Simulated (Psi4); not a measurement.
# BHLYP/6-31G(d) (spherical functions) run of CH7GaSi (SMILES [CH3][GaH][SiH3])

What is the vertical singlet–triplet gap of CH7GaSi at BHLYP/6-31G* (spherical functions)? 

Program for the calculation: Psi4 1.11.

## (1) The molecule

The species is CH7GaSi (10 atoms), meant as a singlet with charge 0. SMILES: `[CH3][GaH][SiH3]`. The shape is that of a PBE0-D4/def2-TZVP optimisation.

Bond lengths: C1–Ga2 1.971 Å, Ga2–Si3 2.419 Å, C1–H4 1.090 Å, C1–H5 1.094 Å, C1–H6 1.093 Å, Ga2–H7 1.578 Å, Si3–H8 1.492 Å, Si3–H9 1.489 Å, Si3–H10 1.492 Å. Some angles: C1–Ga2–Si3 120.8°, C1–Ga2–H7 118.1°, Si3–Ga2–H7 121.0°, Ga2–C1–H4 113.1°, Ga2–C1–H5 109.2°, Ga2–C1–H6 110.1°, Ga2–Si3–H8 110.2°, Ga2–Si3–H9 114.2°, Ga2–Si3–H10 110.2°, H4–C1–H5 108.5°.

## (2) Energy and gradient at BHLYP/6-31G(d) (spherical functions)

ch7gasi.xyz

```xyz
10
CH7GaSi
C     -1.123300     1.394100    -0.619200
Ga     0.561500     0.659300     0.093300
Si     0.786700    -1.705300     0.550700
H     -1.924300     0.656600    -0.670400
H     -0.947000     1.785400    -1.626000
H     -1.454200     2.236500    -0.005700
H      1.759600     1.654600     0.346000
H      0.531000    -2.496200    -0.688800
H      2.125000    -2.100900     1.069700
H     -0.231700    -2.135100     1.553300
```

run.py

```python
import psi4

psi4.set_memory(2200000000)
psi4.set_num_threads(1)
psi4.core.set_output_file('output.dat', False)

with open('ch7gasi.xyz') as f:
    atoms = ''.join(f.readlines()[2:])
m = psi4.geometry('0 1\n' + atoms + 'symmetry c1')

psi4.set_options({
    'basis': '6-31G*',
    'puream': True,
    'e_convergence': 1e-09,
    'd_convergence': 1e-08,
    'scf_type': 'pk',
    'dft_radial_points': 99,
    'dft_spherical_points': 590,
})

E, wfn = psi4.gradient("bhhlyp", molecule=m, return_wfn=True)
psi4.oeprop(wfn, "MAYER_INDICES", "DIPOLE", "LOWDIN_CHARGES", title="BHHLYP")
print('gradient / Eh bohr^-1')
print(E.np.round(6))
print(f'energy = {wfn.energy():.10f} Eh')
```

On the command line:

```console
python run.py
```

output.dat:

```text
[...]
  Running in c1 symmetry.
[...]
  Nuclear repulsion =  238.583028564977326
[...]
  Multiplicity = 1
[...]
  Nalpha       = 29
  Nbeta        = 29
[...]
    Number of basis functions: 78
[...]
   @RKS iter   1: -2254.47485416050040   -2.43467e+00   3.62656e-02 DIIS/ADIIS
[...]
   @RKS iter  12: -2256.28663878137286   -4.09273e-12   3.31792e-09 DIIS
[...]
    Orbital Energies [Eh]
    ---------------------
    Doubly Occupied:
       1A   -374.955068     2A    -67.117789     3A    -46.808430
       4A    -41.403752     5A    -41.400278     6A    -41.399715
       7A    -10.564870     8A     -5.861916     9A     -5.591841
      10A     -4.077344    11A     -4.067941    12A     -4.066671
      13A     -3.854348    14A     -3.854182    15A     -3.853745
      16A     -0.979559    17A     -0.975108    18A     -0.974388
      19A     -0.970596    20A     -0.968406    21A     -0.778238
      22A     -0.607039    23A     -0.479907    24A     -0.461311
      25A     -0.459056    26A     -0.399062    27A     -0.398524
      28A     -0.336448    29A     -0.301572
[...]
  @RKS Final Energy: -2256.28663878137286
   => Energetics <=
    Nuclear Repulsion Energy =            238.5830285649773259
    One-Electron Energy =               -3616.0361522649759536
    Two-Electron Energy =                1174.3980788716644383
    DFT Exchange-Correlation Energy =     -53.2315939530385762
    Empirical Dispersion Energy =           0.0000000000000000
    VV10 Nonlocal Energy =                  0.0000000000000000
    Total Energy =                      -2256.2866387813728579
[...]
  -Total Gradient:
     Atom            X                  Y                   Z
    ------   -----------------  -----------------  -----------------
       1        0.003458232163    -0.002772670648     0.001874161905
       2       -0.000296457381    -0.000408880428    -0.000099115482
       3       -0.000386598266     0.005120525899    -0.000921792947
       4       -0.002317668622    -0.002559262979    -0.000104344726
       5        0.000837111951     0.001312013171    -0.002960938018
       6       -0.000682948986     0.002768581832     0.001890530001
       7       -0.000488645490    -0.000494514405    -0.000083468744
       8       -0.000715647975    -0.001559061222    -0.003012931232
       9        0.003087548758    -0.000701170266     0.001161624647
      10       -0.002493350317    -0.000709767287     0.002257484395
[...]
 Multipole Moments:
 ------------------------------------------------------------------------------------
     Multipole            Electronic (a.u.)      Nuclear  (a.u.)        Total (a.u.)
 ------------------------------------------------------------------------------------
 L = 1.  Multiply by 2.5417464519 to convert [e a0] to [Debye]
 Dipole X            :          3.5844540           -3.8062860           -0.2218320
 Dipole Y            :          4.9816731           -4.7304904            0.2511827
 Dipole Z            :          0.5046701           -0.6240616           -0.1193915
 Magnitude           :                                                    0.3557478
[...]
```

Standard output:

```text
gradient / Eh bohr^-1
[[ 3.458e-03 -2.773e-03  1.874e-03]
 [-2.960e-04 -4.090e-04 -9.900e-05]
 [-3.870e-04  5.121e-03 -9.220e-04]
 [-2.318e-03 -2.559e-03 -1.040e-04]
 [ 8.370e-04  1.312e-03 -2.961e-03]
 [-6.830e-04  2.769e-03  1.891e-03]
 [-4.890e-04 -4.950e-04 -8.300e-05]
 [-7.160e-04 -1.559e-03 -3.013e-03]
 [ 3.088e-03 -7.010e-04  1.162e-03]
 [-2.493e-03 -7.100e-04  2.257e-03]]
energy = -2256.2866387814 Eh
```

Run time: 43 s. Hardware: 1 thread of AMD EPYC 7R43 (Zen 3), shared host; peak memory 1.2 GiB.

## (3) The triplet: the energy at UBHLYP/6-31G(d) (spherical functions)

input.json

```json
{
 "schema_name": "qcschema_input",
 "schema_version": 1,
 "molecule": {
  "schema_name": "qcschema_molecule",
  "schema_version": 2,
  "symbols": ["C", "Ga", "Si", "H", "H", "H", "H", "H", "H", "H"],
  "geometry": [-2.12272936, 2.63446719, -1.17011842, 1.06108122, 1.24589643, 0.17631145, 1.48664754, -3.22254996, 1.04067218, -3.63639998, 1.24079417, -1.26687239, -1.78957064, 3.37391702, -3.07269468, -2.74803973, 4.22637248, -0.01077144, 3.32516209, 3.12674085, 0.65384524, 1.00344457, -4.71713435, -1.30164335, 4.01566801, -3.97012562, 2.02144004, -0.43784954, -4.03475425, 2.93531159],
  "molecular_charge": 0,
  "molecular_multiplicity": 3,
  "fix_symmetry": "c1",
  "fix_com": true,
  "fix_orientation": true
 },
 "driver": "energy",
 "model": {
  "method": "bhhlyp",
  "basis": "6-31G*"
 },
 "keywords": {
  "reference": "uks",
  "puream": true,
  "e_convergence": 1e-09,
  "d_convergence": 1e-08,
  "scf_type": "pk",
  "dft_radial_points": 99,
  "dft_spherical_points": 590,
  "maxiter": 100,
  "scf_properties": ["LOWDIN_CHARGES", "WIBERG_LOWDIN_INDICES", "MAYER_INDICES"]
 }
}
```

On the command line:

```console
psi4 --qcschema input.json -n 1 --memory 2200MB
```

stdout:

```text
[...]
  Running in c1 symmetry.
[...]
  Nuclear repulsion =  238.583028647494871
[...]
  Multiplicity = 3
[...]
  Nalpha       = 30
  Nbeta        = 28
[...]
    Number of basis functions: 78
[...]
   @UKS iter   1: -2253.90089169683233   -1.86070e+00   3.70474e-02 DIIS/ADIIS
[...]
   @UKS iter  20: -2256.14146943638798   -3.18323e-12   3.66881e-09 DIIS
[...]
   @S^2 Observed:                2.004259071E+00
[...]
    Orbital Energies [Eh]
    ---------------------
    Alpha Occupied:
       1A   -374.946209     2A    -67.188182     3A    -46.799921
       4A    -41.393969     5A    -41.393875     6A    -41.391465
       7A    -10.583459     8A     -5.853704     9A     -5.658124
      10A     -4.066827    11A     -4.062863    12A     -4.058762
      13A     -3.925604    14A     -3.918656    15A     -3.918265
      16A     -0.970377    17A     -0.969088    18A     -0.966956
      19A     -0.962819    20A     -0.959898    21A     -0.790144
      22A     -0.660451    23A     -0.501597    24A     -0.473410
      25A     -0.468193    26A     -0.440886    27A     -0.439549
      28A     -0.355243    29A     -0.344771    30A     -0.155853
    Alpha Virtual:
[...]
  @UKS Final Energy: -2256.14146943638798
   => Energetics <=
    Nuclear Repulsion Energy =            238.5830286474948707
    One-Electron Energy =               -3615.1975862058770872
    Two-Electron Energy =                1173.6650686824893910
    DFT Exchange-Correlation Energy =     -53.1919805604954234
    Empirical Dispersion Energy =           0.0000000000000000
    VV10 Nonlocal Energy =                  0.0000000000000000
    Total Energy =                      -2256.1414694363879789
[...]
 Multipole Moments:
 ------------------------------------------------------------------------------------
     Multipole            Electronic (a.u.)      Nuclear  (a.u.)        Total (a.u.)
 ------------------------------------------------------------------------------------
 L = 1.  Multiply by 2.5417464519 to convert [e a0] to [Debye]
 Dipole X            :        -41.0418952           40.7026220           -0.3392732
 Dipole Y            :         -9.2426815            8.5597033           -0.6829781
 Dipole Z            :        -12.9957828           12.9729700           -0.0228129
 Magnitude           :                                                    0.7629455
[...]
```

The result, in JSON:

```text
{
 "driver": "energy",
 "model": {
  "method": "bhhlyp",
  "basis": "6-31G*"
 },
 "success": true,
 "return_result": -2256.141469436388,
 "properties": {
  "calcinfo_nbasis": 78,
  "calcinfo_nmo": 78,
  "calcinfo_nalpha": 30,
  "calcinfo_nbeta": 28,
  "calcinfo_natom": 10,
  "nuclear_repulsion_energy": 238.58302864749487,
  "return_energy": -2256.141469436388,
  "scf_one_electron_energy": -3615.197586205877,
  "scf_two_electron_energy": 1173.6650686824894,
  "scf_xc_energy": -53.19198056049542,
  "scf_dipole_moment": [-0.33927316629247883, -0.682978144341142, -0.022812864572248515],
  "scf_total_energy": -2256.141469436388,
  "scf_iterations": 20
 }
}
```

It took 71 s on 1 thread of AMD EPYC 7R43 (Zen 3), shared host; peak memory 1.2 GiB.

## (4) What came out

At BHLYP/6-31G* (spherical functions):

```
                                        quantity           value
                           singlet: total energy  -2256.28664 Eh
                          singlet: dipole moment          0.90 D
                            singlet: HOMO energy        -8.21 eV
                            singlet: LUMO energy        -0.91 eV
                          singlet: HOMO–LUMO gap         7.30 eV
               singlet: largest force on an atom      0.268 eV/Å
                           triplet: total energy  -2256.14147 Eh
                          triplet: dipole moment          1.94 D
     triplet: HOMO energy (highest over α and β)        -4.24 eV
                                   triplet: ⟨S²⟩           2.004
vertical energy of the triplet above the singlet        3.950 eV
```

**Reading.** At this shape the triplet lies 3.95 eV (91 kcal/mol) above the singlet. The largest force (singlet) is 0.27 eV/Å: the shape isn't a stationary point for this species at this level.
